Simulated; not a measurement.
# Be2P: one candidate structure, part 2 of 2

Where does Be2P go from the start given, YCd2 type (P-3m1, No. 164)?

DFT PBE, scalar-relativistic, plane waves, PAW.

## (4) Relaxation repeated (candidate A)

File input.yaml:

```yaml
crystal:
  lattice:
    - [3.4195850815, 0.0, 0.0]
    - [-1.7097925408, 2.961447551, 0.0]
    - [0.0, 0.0, 3.6481691228]
  atoms:
    - { symbol: Be, position: [0.3333333333, 0.6666666667, 0.2578138019] }
    - { symbol: Be, position: [0.6666666667, 0.3333333333, 0.7421861981] }
    - { symbol: P, position: [0.0, 0.0, 0.0] }
basis:
  ecutwfc: 420
kpoints:
  mp_grid: { grid: [18, 18, 12] }
hamiltonian:
  xc: pbe
scf:
  occupations: { method: gaussian, width: 0.1 }
output:
  forces: true
  stress: true
  eigenvalues: true
relax:
  adjacent_minimum: "off"
  f_tol: 0.01
  max_steps: 80
  cell: { stress_tol: 0.05 }
```

On the command line:

```bash
> dft run input.yaml --threads 1 --pin off --max-ram 2560MiB --backend cpu --events-out ev --progress --plain --runs-dir out
```

The program printed (excerpt; [...] marks lines left out):

```text
Warning: RAYON_NUM_THREADS=1 ignored (pool sized by the plan → 1); use --threads N
[...]
Pseudopotentials: kind: paw
Pseudopotential: Be, paw, valence charge 2, recommended cutoff 420 eV (normal), Be.paw
Pseudopotential: P, paw, valence charge 5, recommended cutoff 420 eV (normal), P.paw
Functional definition: PBE
[...]
Crystal: 3 atoms, lattice volume = 36.945 Å³
Basis set: ecut = 420 eV, 721 PW (Γ), exchange–correlation on 48×48×50 points (8 copies of the dense FFT grid, shifted against one another)
Bands: 9, of which v1, the nominal top of the filled ones, is band 5 counted from 1 (4 counted from 0)
Symmetry: 12 space group operations
Space group: P-3m1 (ITA 164), of the structure as read, at distance tolerance 3.3e-5 Å
k-points: 394 of 3888
[...]
SCF iter   1: F=—  HF=-940.350968 eV  |F-HF|=—  |Δ(HF+E_count)|=         —  Δρ=5.57e-3  dr2=2.85e-2  ethr=1.77e-3  ⟨swp⟩=5.9  Hψ=28873  notcnv=0
[...]
       -0.000000      -0.024625      -0.000000
        0.000000      -0.000000      -0.027694
  P = ⅓ Tr σ = -0.0256 GPa (-0.256 kbar)
--- Band table (eV; the first three rows and the last of 394) ---
  k-point 0: bands = ["-6.1944", "4.8576", "5.3204", "6.3442", "6.3442", "9.0822", "9.0822", "11.4029", "16.0320"]
[...]
--- Relaxed structure (3 steps of the walk, 3 accepted, 1 SCFs on fresh bases) ---
  F+E_penalty+E_count = -940.34100805 eV   max|allowed force component| = 4.869e-3 eV/Å   (the final SCF, on the basis selected at the relaxed cell)
  cell:  # Å, volume = 37.0341 Å³
    - [3.4183783376888943, 2.885739728948652e-11, -3.5111987622585554e-19]
    - [-1.7091891688694383, 2.960402480170574, 1.7555993811035923e-19]
    - [-3.745906770310841e-19, -6.32581535968746e-30, 3.6595785706758583]
  atoms:
    - { symbol: Be, position: [0.3333333333333333, 0.6666666666666667, 0.2571399874570053] }
    - { symbol: Be, position: [0.6666666666666666, 0.33333333333333337, 0.7428600125429947] }
    - { symbol: P, position: [-3.3871560966209365e-36, -6.774312193142822e-36, -4.76591598915549e-36] }
```

Wall time 29 s (1 thread of Arm Neoverse V2, shared host); peak memory 0.43 GiB.

Relaxation path:

| step | E - E(step 1) (eV/cell) | largest force component (eV/Å) | pressure (GPa) | volume (Å³) |
| --- | --- | --- | --- | --- |
| 1 | 0.0000 | 0.0045 | 0.01 | 36.94 |
| 2 | -0.0001 | 0.0103 | -0.03 | 37.05 |
| 3 | -0.0001 | 0.0049 | -0.03 | 37.03 |
| 4 | -0.0001 | 0.0049 | -0.03 | 37.03 |

Step 1 is the start. Step 4 repeats the geometry before it on a plane-wave basis chosen anew for that cell, so its energy need not be comparable with the rows above.

|  | before | after | change |
| --- | --- | --- | --- |
| a (Å) | 3.420 | 3.418 | 0.0 % |
| b (Å) | 3.420 | 3.418 | 0.0 % |
| c (Å) | 3.648 | 3.660 | +0.3 % |
| volume (Å³/atom) | 12.31 | 12.34 | +0.2 % |
| shortest distance (Å) | 2.187 | 2.186 | 0.0 % |
| space group (0.01 Å) | P-3m1 | P-3m1 | same |

The run keeps the 12 symmetry operations of the start, so it could not have lowered the symmetry.

## (5) Changed: xc r2scan, chi_scale 0.1, ecutwfc left out

File input.yaml:

```yaml
crystal:
  lattice:
    - [3.4183783377, 0.0, 0.0]
    - [-1.7091891689, 2.9604024802, 0.0]
    - [0.0, 0.0, 3.6595785707]
  atoms:
    - { symbol: Be, position: [0.3333333333, 0.6666666667, 0.2571399875] }
    - { symbol: Be, position: [0.6666666667, 0.3333333333, 0.7428600125] }
    - { symbol: P, position: [0.0, 0.0, 0.0] }
kpoints:
  mp_grid: { grid: [18, 18, 12] }
hamiltonian:
  xc: r2scan
scf:
  occupations: { method: gaussian, width: 0.1 }
  initial_density: { chi_scale: 0.1 }
output:
  forces: true
  eigenvalues: true
  stress: true
```

On the command line:

```bash
> dft run input.yaml --threads 1 --pin off --max-ram 2560MiB --backend cpu --events-out ev --progress --plain --runs-dir out
```

The program printed (excerpt; [...] marks lines left out):

```text
Warning: RAYON_NUM_THREADS=1 ignored (pool sized by the plan → 1); use --threads N
[...]
Pseudopotentials: kind: paw
Pseudopotential: Be, paw, valence charge 2, recommended cutoff 500 eV (meta_gga), Be.paw
Pseudopotential: P, paw, valence charge 5, recommended cutoff 500 eV (meta_gga), P.paw
Functional definition: r2SCAN
[...]
Crystal: 3 atoms, lattice volume = 37.034 Å³
Basis set: ecut = 500 eV, 925 PW (Γ), exchange–correlation on 100×100×108 points (64 copies of the dense FFT grid, shifted against one another)
Bands: 9, of which v1, the nominal top of the filled ones, is band 5 counted from 1 (4 counted from 0)
Symmetry: 12 space group operations
Space group: P-3m1 (ITA 164), of the structure as read, at distance tolerance 3.3e-5 Å
k-points: 394 of 3888
[...]
SCF iter   1: F=—  HF=-944.833208 eV  |F-HF|=—  |Δ(HF+E_count)|=         —  Δρ=2.62e-2  dr2=3.07e-1  dr2_τ=4.11e-2  ethr=3.10e-3  ⟨swp⟩=6.3  Hψ=29605  notcnv=0
[...]
SCF iter   7: F=-944.911227 eV  HF=-944.911227 eV  |F-HF|=1.22e-8  |Δ(HF+E_count)|=   3.47e-7  Δρ=4.29e-6  dr2=5.54e-9  dr2_τ=4.51e-11  ethr=1.11e-9  ⟨swp⟩=8.8  Hψ=20839  notcnv=0
[...]
SCF converged after 7 iterations
Free energy (F): -944.911227 eV
[...]
E sigma→0 (E₀):  -944.909679 eV
Entropy (-TS):   -0.003096 eV (-1.032 meV/atom)
Fermi energy:    7.518657 eV
[...]
--- Forces (eV/Å), atoms counted from 1 ---
  atom   1  Be    -0.00000000     0.00000000    -0.09871150
  atom   2  Be     0.00000000    -0.00000000     0.09871150
  atom   3  P      0.00000000     0.00000000     0.00000000
[...]
--- Stress (GPa, compression-positive) ---
       -0.068172      -0.000000       0.000000
       -0.000000      -0.068172      -0.000000
        0.000000      -0.000000       0.785462
  P = ⅓ Tr σ = 0.2164 GPa (2.164 kbar)
--- Band table (eV; the first three rows and the last of 394) ---
  k-point 0: bands = ["-6.9446", "4.7097", "5.3064", "6.2768", "6.2768", "9.3162", "9.3162", "11.9897", "17.0396"]
[...]
```

Wall time 16 s (1 thread of Arm Neoverse V2, shared host); peak memory 0.48 GiB.

| run | ending | energy change | pressure (GPa) | gap (eV) | force (eV/Å) | cycles | time |
| --- | --- | --- | --- | --- | --- | --- | --- |
| step 4 | converged | - | 0.0 | 0.00 | 0.00 | - | 29 s |
| variant | converged | not comparable | 0.2 | 0.00 | 0.10 | 7 | 16 s |

Total energies don't compare across a change of functional; the largest force goes from 0.00 to 0.10 eV/Å. The cutoff changed too.

## (6) Ranking

This closing draws on all 2 parts.

Formation energies count from the elements, computed with the same settings in runs not shown here.

Rows marked E are candidates relaxed earlier by the same steps.

```
candidate                           start  space group at the end  atoms  volume (Å³/atom)  energy above the lowest (meV/atom)  gap on the mesh (eV)  formation energy (eV/atom)
       E1        VNi2 type (Immm, No. 71)                  I4/mmm      3             10.54                                 0.0                  0.00                      +0.283
        A      YCd2 type (P-3m1, No. 164)                   P-3m1      3             12.34                                 4.9                  0.00                      +0.288
       E2  ThSi2 type (I4_1/amd, No. 141)                I4_1/amd      6             11.16                               144.4                  0.00                      +0.428
```

E1 (I4/mmm) is lowest, 5 meV/atom under A. Other structures, not tried here, may lie lower. The lowest formation energy here, +0.28 eV/atom, is positive, so the elements lie lower than the structures tried; another structure of the compound can lie lower.
